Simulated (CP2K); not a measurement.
# SiCl4 (SMILES Cl[Si](Cl)(Cl)Cl): PBE/DZVP-MOLOPT-SR-GTH (core potential)

Aim: the vertical ionisation energy of SiCl4 at PBE/DZVP-MOLOPT-SR-GTH (core potential), from 2 runs. 

The results are computed with CP2K 2026.2.

4 further runs of the same task are left out: 2 that didn't finish, 2 set aside as unsound or not needed.

### Step 1. The molecule

SiCl4 has 5 atoms, charge 0, and is taken as a singlet. SMILES: `Cl[Si](Cl)(Cl)Cl`. The coordinates come from a PBE0-D4/def2-TZVP relaxation.

Bond lengths: Cl1–Si2 2.021 Å, Si2–Cl3 2.022 Å, Si2–Cl4 2.022 Å, Si2–Cl5 2.021 Å. Angles: Cl1–Si2–Cl3 109.5°, Cl1–Si2–Cl4 109.5°, Cl1–Si2–Cl5 109.5°, Cl3–Si2–Cl4 109.5°, Cl3–Si2–Cl5 109.5°, Cl4–Si2–Cl5 109.5°.

### Step 2. The energy at PBE/DZVP-MOLOPT-SR-GTH (core potential)

File molecule.inp:

```
&GLOBAL
 PROJECT_NAME molecule
 RUN_TYPE ENERGY
 PRINT_LEVEL MEDIUM
&END

&FORCE_EVAL
 METHOD QUICKSTEP
 &DFT
  BASIS_SET_FILE_NAME BASIS_MOLOPT
  POTENTIAL_FILE_NAME GTH_POTENTIALS
  CHARGE 0
  MULTIPLICITY 1
  &QS
   METHOD GPW
   EPS_DEFAULT 1.0E-10
  &END
  # plane-wave cutoff in Ry
  &MGRID
   CUTOFF 400
   REL_CUTOFF 50
   NGRIDS 4
  &END
  # no periodic images
  &POISSON
   PERIODIC NONE
   POISSON_SOLVER MULTIPOLE
  &END
  &SCF
   SCF_GUESS ATOMIC
   EPS_SCF 1.0E-06
   MAX_SCF 150
   ADDED_MOS 5
   &DIAGONALIZATION
    ALGORITHM STANDARD
   &END
   &MIXING
    METHOD PULAY_MIXING
    ALPHA 0.3
    NBUFFER 4
   &END
  &END
  &XC
   &XC_FUNCTIONAL PBE
   &END
  &END
  &PRINT
   &MOMENTS
    PERIODIC F
    REFERENCE COM
    MAX_MOMENT 1
   &END
   &MO ON
    ENERGIES T
    OCCUPATION_NUMBERS T
    NDIGITS 6
    &EACH
     QS_SCF 0
    &END
    ADD_LAST NUMERIC
   &END
   &HIRSHFELD OFF
   &END
  &END
 &END
 &SUBSYS
  &CELL
   ABC [angstrom] 9.9 10.1 10.2
   PERIODIC NONE
  &END
  &COORD
   Cl    -0.962600    -0.087600     1.762300
   Si     0.010000    -0.014700    -0.008300
   Cl     1.655400    -1.185900     0.078100
   Cl    -1.212100    -0.676900    -1.476100
   Cl     0.559300     1.891400    -0.397500
  &END
  &TOPOLOGY
   &CENTER_COORDINATES
   &END
  &END
  &KIND Cl
   BASIS_SET DZVP-MOLOPT-SR-GTH-q7
   POTENTIAL GTH-PBE-q7
  &END
  &KIND Si
   BASIS_SET DZVP-MOLOPT-SR-GTH-q4
   POTENTIAL GTH-PBE-q4
  &END
 &END
&END
```

Started as:

```bash
$ OMP_NUM_THREADS=1 cp2k.psmp -i molecule.inp -o molecule.out
```

Log:

```text
CP2K| version string:                                       CP2K version 2026.2
[...]
 GLOBAL| Method name                                                        CP2K
[...]
 GLOBAL| Run type                                                         ENERGY
[...]
 DFT| Spin restricted Kohn-Sham (RKS) calculation                            RKS
 DFT| Multiplicity                                                             1
[...]
 DFT| Charge                                                                   0
[...]
 FUNCTIONAL| PBE:
 QS| Method:                                                                 GPW
[...]
 QS| Density cutoff [a.u.]:                                                200.0
[...]
 QS| Relative density cutoff [a.u.]:                                        25.0
[...]
                             - Atoms:                                          5
[...]
                             - Spherical basis functions:                     65
[...]
 Number of electrons:                                                         32
[...]
     1 NoMix/Diag. 0.30E+00    0.9     1.31097436       -64.0976424984 -6.41E+01
[...]
    15 Pulay/Diag. 0.30E+00    1.2     0.00000015       -64.0270228255 -1.77E-07
  *** SCF run converged in    15 steps ***
[...]
  Overlap energy of the core charge distribution:               0.00000000623958
  Self energy of the core charge distribution:               -145.11306361760472
  Core Hamiltonian energy:                                     33.30551555857950
  Hartree energy:                                              60.69882416792541
  Exchange-correlation energy:                                -12.91829894065942
  Total energy:                                               -64.02702282551965
[...]
                     Mulliken Population Analysis
 #  Atom  Element  Kind  Atomic population                           Net charge
       1     Cl       1          7.032489                             -0.032489
       2     Si       2          3.869263                              0.130737
       3     Cl       1          7.032916                             -0.032916
       4     Cl       1          7.033617                             -0.033617
       5     Cl       1          7.031716                             -0.031716
 # Total charge                             32.000000                  0.000000
[...]
  Dipole moment [Debye]
    X=  0.7441322E-02 Y=  0.1907520E-01 Z=  0.8809884E-02  Total=      0.0222901
 ENERGY| Total FORCE_EVAL ( QS ) energy [hartree]            -64.027022825519651
[...]
```

Run time: 18 s. Hardware: 1 thread of Arm Neoverse V1, shared host; peak memory 1.1 GiB.

### Step 3. The doublet cation at the same level

File run.inp:

```
&GLOBAL
  PROJECT run
  RUN_TYPE ENERGY
  PRINT_LEVEL MEDIUM
&END GLOBAL
&FORCE_EVAL
  METHOD QUICKSTEP
  &DFT
    BASIS_SET_FILE_NAME BASIS_MOLOPT
    POTENTIAL_FILE_NAME GTH_POTENTIALS
    CHARGE 1
    MULTIPLICITY 2
    UNRESTRICTED_KOHN_SHAM T
    &QS
      METHOD GPW
      EPS_DEFAULT 1.0E-10
    &END QS
    &MGRID
      CUTOFF 400
      REL_CUTOFF 50
      NGRIDS 4
    &END MGRID
    &POISSON
      PERIODIC NONE
      POISSON_SOLVER MULTIPOLE
    &END POISSON
    &SCF
      SCF_GUESS ATOMIC
      EPS_SCF 1.0E-06
      MAX_SCF 50
      &OT
        MINIMIZER CG
        PRECONDITIONER FULL_SINGLE_INVERSE
      &END OT
      &OUTER_SCF
        EPS_SCF 1.0E-06
        MAX_SCF 10
      &END OUTER_SCF
    &END SCF
    &XC
      &XC_FUNCTIONAL PBE
      &END XC_FUNCTIONAL
    &END XC
    &PRINT
      &MOMENTS
        PERIODIC F
        REFERENCE COM
        MAX_MOMENT 1
      &END MOMENTS
      &MO_CUBES
        NLUMO 5
        NHOMO -1
        WRITE_CUBE F
      &END MO_CUBES
      &HIRSHFELD OFF
      &END HIRSHFELD
    &END PRINT
  &END DFT
  &SUBSYS
    &CELL
      ABC 9.9 10.1 10.2
      PERIODIC NONE
    &END CELL
    &COORD
      Cl     3.765750     4.609650     6.719200
      Si     4.738350     4.682550     4.948600
      Cl     6.383750     3.511350     5.035000
      Cl     3.516250     4.020350     3.480800
      Cl     5.287650     6.588650     4.559400
    &END COORD
    &KIND Cl
      BASIS_SET DZVP-MOLOPT-SR-GTH-q7
      POTENTIAL GTH-PBE-q7
    &END KIND
    &KIND Si
      BASIS_SET DZVP-MOLOPT-SR-GTH-q4
      POTENTIAL GTH-PBE-q4
    &END KIND
  &END SUBSYS
&END FORCE_EVAL
```

Started as:

```bash
$ OMP_NUM_THREADS=1 cp2k.psmp -i run.inp -o run.out
```

Log:

```text
CP2K| version string:                                       CP2K version 2026.2
[...]
 GLOBAL| Method name                                                        CP2K
[...]
 GLOBAL| Run type                                                         ENERGY
[...]
 DFT| Spin unrestricted (spin-polarized) Kohn-Sham calculation               UKS
 DFT| Multiplicity                                                             2
[...]
 DFT| Charge                                                                   1
[...]
 FUNCTIONAL| PBE:
 QS| Method:                                                                 GPW
[...]
 QS| Density cutoff [a.u.]:                                                200.0
[...]
 QS| Relative density cutoff [a.u.]:                                        25.0
[...]
                             - Atoms:                                          5
[...]
                             - Spherical basis functions:                     65
[...]
 Number of electrons:                                                         16
[...]
     1 OT CG       0.80E-01    1.5     0.06721556       -62.0683810160 -6.21E+01
[...]
    13 OT CG       0.39E+00    1.8     0.00000075       -63.6309568439 -4.24E-10
  *** SCF run converged in    13 steps ***
[...]
  Overlap energy of the core charge distribution:               0.00000000623958
  Self energy of the core charge distribution:               -145.11306361760472
  Core Hamiltonian energy:                                     32.91629517383653
  Hartree energy:                                              61.12535619847177
  Exchange-correlation energy:                                -12.55954460482614
  Total energy:                                               -63.63095684388298
[...]
                     Mulliken Population Analysis
 #  Atom  Element  Kind  Atomic population (alpha,beta) Net charge  Spin moment
       1     Cl       1         3.525860     3.258039     0.216101     0.267821
       2     Si       2         1.897105     1.964717     0.138178    -0.067612
       3     Cl       1         3.525656     3.259492     0.214852     0.266164
       4     Cl       1         3.525476     3.260855     0.213669     0.264621
       5     Cl       1         3.525904     3.256897     0.217200     0.269007
 # Total charge and spin       16.000000    15.000000     1.000000     1.000000
[...]
  Dipole moment [Debye]
    X=  0.1207341E-01 Y=  0.2843607E-01 Z=  0.1618064E-01  Total=      0.0348739
[...]
 HOMO - LUMO gap [eV] :    0.009687
 ENERGY| Total FORCE_EVAL ( QS ) energy [hartree]            -63.630956843882977
[...]
```

Run time: 2.9 min. Hardware: 1 thread of Arm Neoverse V1, shared host; peak memory 0.98 GiB.

### Step 4. Summary of results

Level: PBE/DZVP-MOLOPT-SR-GTH (core potential).

```
                                          quantity         value
                       singlet SiCl4: total energy  -64.02702 Eh
                      singlet SiCl4: dipole moment        0.02 D
                        singlet SiCl4: HOMO energy      -7.98 eV
                        singlet SiCl4: LUMO energy      -1.65 eV
                      singlet SiCl4: HOMO–LUMO gap       6.32 eV
                      doublet cation: total energy  -63.63096 Eh
doublet cation: HOMO energy (highest over α and β)     -13.59 eV
 doublet cation: LUMO energy (lowest over α and β)     -13.58 eV
                              doublet cation: ⟨S²⟩         0.752
vertical ionisation energy (to the doublet cation)     10.778 eV
```

In words: The vertical ionisation energy comes to 10.78 eV (249 kcal/mol). −ε(HOMO) before ionisation, 7.98 eV, is 2.80 eV below this ionisation energy.
